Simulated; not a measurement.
# Bi2Te2WO10: the cost of one run

Program: an electronic-structure code. Level of theory: DFT, PBE, plane-wave PAW, default files, scalar-relativistic, as far as a step names no other. These are calculated values, not measurements.

**1. The structure to begin with**

Symmetry: C2/c, No. 15, monoclinic system. The conventional cell has a = 12.686 Å, b = 5.708 Å, c = 12.481 Å, α = 90.00°, β = 91.24°, γ = 90.00°. Bi (site symmetry 1) has 5 O at 2.26 to 2.45 Å as nearest neighbours. Te (site symmetry 1) has 3 O at 1.92 to 1.93 Å as nearest neighbours. W (site symmetry 2) has 6 O at 1.81 to 2.20 Å as nearest neighbours. Around O (site symmetry 1) lie 1 Te at 1.93 Å and 2 Bi at 2.30 to 2.45 Å. O (site symmetry 1) has 1 W at 1.94 Å and 2 Bi at 2.26 to 2.35 Å as nearest neighbours. O (site symmetry 1) is surrounded by 1 Te at 1.92 Å and 1 W at 2.20 Å. O (site symmetry 1) is surrounded by 1 Te at 1.93 Å and 1 Bi at 2.42 Å. O (site symmetry 1) is surrounded by 1 W at 1.81 Å.

As a file:

```cif
data_structure
_symmetry_space_group_name_H-M 'P 1'
_symmetry_Int_Tables_number 1
_cell_length_a 6.9556
_cell_length_b 6.9556
_cell_length_c 12.4814
_cell_angle_alpha 91.130
_cell_angle_beta 91.130
_cell_angle_gamma 48.447
_cell_volume 451.79
loop_
_atom_site_label
_atom_site_type_symbol
_atom_site_fract_x
_atom_site_fract_y
_atom_site_fract_z
_atom_site_occupancy
Bi1 Bi 0.66703 0.15090 0.95673 1
Bi2 Bi 0.15090 0.66703 0.45673 1
Bi3 Bi 0.84910 0.33297 0.54327 1
Bi4 Bi 0.33297 0.84910 0.04327 1
Te1 Te 0.92380 0.45769 0.85911 1
Te2 Te 0.07620 0.54231 0.14089 1
Te3 Te 0.45769 0.92380 0.35911 1
Te4 Te 0.54231 0.07620 0.64089 1
W1 W 0.82345 0.17655 0.25000 1
W2 W 0.17655 0.82345 0.75000 1
O1 O 0.52901 0.32057 0.56136 1
O2 O 0.32057 0.52901 0.06136 1
O3 O 0.09174 0.90674 0.59897 1
O4 O 0.00193 0.22758 0.74476 1
O5 O 0.21686 0.21739 0.95124 1
O6 O 0.99807 0.77242 0.25524 1
O7 O 0.90826 0.09326 0.40103 1
O8 O 0.90674 0.09174 0.09897 1
O9 O 0.78314 0.78261 0.04876 1
O10 O 0.22758 0.00193 0.24476 1
O11 O 0.73435 0.48740 0.24396 1
O12 O 0.26565 0.51260 0.75604 1
O13 O 0.47099 0.67943 0.43864 1
O14 O 0.21739 0.21686 0.45124 1
O15 O 0.77242 0.99807 0.75524 1
O16 O 0.51260 0.26565 0.25604 1
O17 O 0.78261 0.78314 0.54876 1
O18 O 0.09326 0.90826 0.90103 1
O19 O 0.67943 0.47099 0.93864 1
O20 O 0.48740 0.73435 0.74396 1
```

**2. Single point at the given positions**

The input, input.yaml:

```yaml
crystal:
  lattice:
    - [6.343213, -2.853861, 0.0]
    - [6.343213, 2.853861, 0.0]
    - [-0.269808, 0.0, 12.478502]
  atoms:
    - { symbol: Bi, position: [0.667032, 0.150904, 0.956729] }
    - { symbol: Bi, position: [0.150904, 0.667032, 0.456729] }
    - { symbol: Bi, position: [0.849096, 0.332968, 0.543271] }
    - { symbol: Bi, position: [0.332968, 0.849096, 0.043271] }
    - { symbol: Te, position: [0.923799, 0.45769, 0.859109] }
    - { symbol: Te, position: [0.076201, 0.54231, 0.140891] }
    - { symbol: Te, position: [0.45769, 0.923799, 0.359109] }
    - { symbol: Te, position: [0.54231, 0.076201, 0.640891] }
    - { symbol: W, position: [0.823453, 0.176547, 0.25] }
    - { symbol: W, position: [0.176547, 0.823453, 0.75] }
    - { symbol: O, position: [0.529014, 0.320571, 0.561364] }
    - { symbol: O, position: [0.320571, 0.529014, 0.061364] }
    - { symbol: O, position: [0.091738, 0.906743, 0.59897] }
    - { symbol: O, position: [0.00193, 0.22758, 0.744757] }
    - { symbol: O, position: [0.216862, 0.217389, 0.951243] }
    - { symbol: O, position: [0.99807, 0.77242, 0.255243] }
    - { symbol: O, position: [0.908262, 0.093257, 0.40103] }
    - { symbol: O, position: [0.906743, 0.091738, 0.09897] }
    - { symbol: O, position: [0.783138, 0.782611, 0.048757] }
    - { symbol: O, position: [0.22758, 0.00193, 0.244757] }
    - { symbol: O, position: [0.734352, 0.487401, 0.243963] }
    - { symbol: O, position: [0.265648, 0.512599, 0.756037] }
    - { symbol: O, position: [0.470986, 0.679429, 0.438636] }
    - { symbol: O, position: [0.217389, 0.216862, 0.451243] }
    - { symbol: O, position: [0.77242, 0.99807, 0.755243] }
    - { symbol: O, position: [0.512599, 0.265648, 0.256037] }
    - { symbol: O, position: [0.782611, 0.783138, 0.548757] }
    - { symbol: O, position: [0.093257, 0.908262, 0.90103] }
    - { symbol: O, position: [0.679429, 0.470986, 0.938636] }
    - { symbol: O, position: [0.487401, 0.734352, 0.743963] }
kpoints:
  mp_grid: { grid: [4, 4, 2] }
scf:
  occupations: { method: fermi_dirac, width: 0.02 }
hamiltonian:
  xc: pbe
  pseudopotentials: { kind: paw }
output:
  forces: true
  stress: true
  populations: true
  efg:
    quadrupole_moments_barn: { Bi: -0.516, O: -0.02558 }
    contact_densities: true
```

Command:

```sh
$ dft run input.yaml --threads 1 --pin off --max-ram 3072MiB --backend cpu --events-out ev --progress --plain --runs-dir out
```

Q: Estimate wall time and peak memory on 1 thread of an Arm CPU, shared host.

About 2.3 min, with a peak of 1.3 GiB.
